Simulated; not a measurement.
**A free layer of Hf2NF2**

One table from this session's results is given with a row withheld; the runs are named, their logs left out.

Computed with an electronic-structure code (DFT PBE+D3(BJ), scalar-relativistic, plane waves, PAW, unless a step's input says otherwise).

## The structure to begin with

The structure is trigonal, space group P-3m1 (No. 164). Conventional cell: a = 3.243 Å, b = 3.243 Å, c = 34.000 Å, α = 90.00°, β = 90.00°, γ = 120.00°. Hf (site symmetry 3m) is surrounded by 3 N at 2.20 Å and 3 F at 2.31 Å. N (site symmetry -3m) has 6 Hf at 2.20 Å as nearest neighbours. F (site symmetry 3m) is surrounded by 3 Hf at 2.31 Å.

Structure file:

```cif
data_structure
_symmetry_space_group_name_H-M 'P 1'
_symmetry_Int_Tables_number 1
_cell_length_a 3.2425
_cell_length_b 3.2425
_cell_length_c 34.0000
_cell_angle_alpha 90.000
_cell_angle_beta 90.000
_cell_angle_gamma 120.000
_cell_volume 309.58
loop_
_atom_site_label
_atom_site_type_symbol
_atom_site_fract_x
_atom_site_fract_y
_atom_site_fract_z
_atom_site_occupancy
Hf1 Hf 0.33333 0.66667 0.53381 1
Hf2 Hf 0.66667 0.33333 0.46619 1
N1 N 0.00000 0.00000 0.50000 1
F1 F 0.66667 0.33333 0.57345 1
F2 F 0.33333 0.66667 0.42655 1
```

This is the layer as relaxed in an earlier run (-33450.1193 eV a cell), work function 3.22 eV.

Set-up of the first run:

Input file input.yaml:

```yaml
crystal:
  lattice:
    - [3.3073750008, 0.0, 0.0]
    - [-1.6536875004, 2.8081085986, 0.0]
    - [0.0, 0.0, 34.0]
  atoms:
    - { symbol: Hf, position: [0.3333333333, 0.6666666667, 0.5338097833] }
    - { symbol: Hf, position: [0.6666666667, 0.3333333333, 0.4661902167] }
    - { symbol: "N", position: [0.0, 0.0, 0.5] }
    - { symbol: F, position: [0.6666666667, 0.3333333333, 0.5734494589] }
    - { symbol: F, position: [0.3333333333, 0.6666666667, 0.4265505411] }
  periodic: [true, true, false]
basis:
  ecutwfc: 420
kpoints:
  mp_grid: { grid: [12, 12, 1] }
  band_path:
    path:
      - [0, 0, 0]
      - [0.5, 0, 0]
      - [0.333333333333, 0.333333333333, 0]
      - [0, 0, 0]
    npoints: 8
hamiltonian:
  xc: pbe
  dispersion: d3bj
scf:
  occupations: { method: gaussian, width: 0.1 }
output:
  forces: true
  stress: true
  eigenvalues: true
relax:
  adjacent_minimum: "off"
  f_tol: 0.01
  max_steps: 40
```

Steps of the session up to this table: Strain along x, y held: +2 %; Strain along x, y held: -2 %; +5 % Strain along x, y held.

One table of the session follows, with a row left open; its other results are not shown here.

It belongs to the step «Response to strain along x, y held». 

| strain (%) | energy (meV/cell) | thickness (Å) |
| --- | --- | --- |
| -2 | 8.8 | 5.112 |
| 0 | 0.0 | 4.995 |
| +2 | ? | ? |
| +5 | 71.3 | 4.874 |

Estimate the missing values for strain (%) = +2.

Worked estimate for «energy (meV/cell)». A straight line through the neighbours (0, 0.0) and (5, 71.3) gives 0.0 + (71.3 − 0.0) × (2 − 0) / (5 − 0) = 28.5; a parabola fitted to 3 rows on both sides gives 12.5.

The run gave: energy (meV/cell): 11.5; thickness (Å): 4.941. In «energy (meV/cell)» the line misses by +17.0 and the parabola by +1.0.

Limits of these values: The final runs have no spin polarisation, so no magnetic state was tried and one may lie lower. Warnings in the runs' records: stress scf threshold loose.

Wall time of the runs with 5 atoms in the input, where recorded: PBE+D3(BJ) single point (4 runs), 40 to 52 s each; PBE+D3(BJ) cell relaxation, 2.6 min; PBE+D3(BJ) relaxation (3 runs), 2.2 to 3.4 min each. They ran on one thread (processor not recorded). This isn't a like-for-like benchmark. The program was a development build.
